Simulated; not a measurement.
Run this with the program's Python interface and show what comes out.

`c2h5fosi.xyz`
```text
10

F    -1.66210    0.33600    1.67300
Si   -0.39530    0.95790    0.95290
C    -0.21560    0.07630   -0.68980
C     0.65260   -1.21180   -0.72410
O     1.14330   -0.00860   -1.24140
H    -0.56890    2.43690    0.74970
H     0.79130    0.72240    1.85960
H    -0.96490    0.22750   -1.37390
H     0.28320   -1.95140   -1.40580
H     1.01960   -1.63640    0.20280
```

`bde_c2h5fosi.py`
```python
'''Cost of removing each kind of hydrogen from C2H5FOSi, fragments frozen.'''

import dft as az


def single_point(molecule, charge=0, unpaired=0):
    calc = (
        molecule.calculation()
        .basis(gaussian='6-31G*')
        .functional('HF')
    )
    if charge:
        calc = calc.charge(charge)
    if unpaired:
        calc = calc.spin('collinear', total=unpaired)
    report = calc.run().report
    if report['published_state_doubts']:
        print('  doubts:', report['published_state_doubts'])
    return report['free_energy_ev']

def without(molecule, index):
    rest = az.Crystal.molecule()
    for i, site in enumerate(molecule.cartesian_sites):
        if i != index:
            rest = rest.atom(site.symbol, site.position_ang)
    return rest


def main() -> None:
    geometry = az.Crystal.molecule_from_extxyz('c2h5fosi.xyz')

    whole = single_point(geometry, 0)
    hydrogen = single_point(az.Crystal.molecule().atom('H', (0, 0, 0)), 0, 1)
    print(f'E(molecule) = {whole:.5f} eV, E(H) = {hydrogen:.5f} eV')
    for index in [6, 7, 9]:
        radical = single_point(without(geometry, index), 0, 1)
        print(f'H{index}: homolysis {23.060548 * (radical + hydrogen - whole):.1f} kcal/mol')
        anion = single_point(without(geometry, index), -1)
        print(f'H{index}: loss of a proton {23.060548 * (anion - whole):.1f} kcal/mol')


if __name__ == '__main__':
    main()
```

```console
$ python bde_c2h5fosi.py
E(molecule) = -14744.62587 eV, E(H) = -13.55761 eV
H6: homolysis 80.6 kcal/mol
H6: loss of a proton 409.3 kcal/mol
H7: homolysis 86.8 kcal/mol
H7: loss of a proton 416.2 kcal/mol
H9: homolysis 91.4 kcal/mol
H9: loss of a proton 426.4 kcal/mol
```

What to keep in mind:
- Total energies depend on the basis set; only differences at equal settings carry meaning.
- The geometry is a force-field or estimated start, not a minimum of this method, and the basis set is short of its limit. All parts are taken at fixed geometry, without zero-point energy.
- Hartree-Fock leaves correlation out, so bond, atomisation and ionisation energies come out well too low.
- Anions want diffuse functions, which this basis lacks.
- Finished in 6.2 s on 1 thread of Arm Neoverse V2, with other jobs on the host, peak memory 0.23 GiB.

(Lines on the test bed's own set-up are left out of the output.)
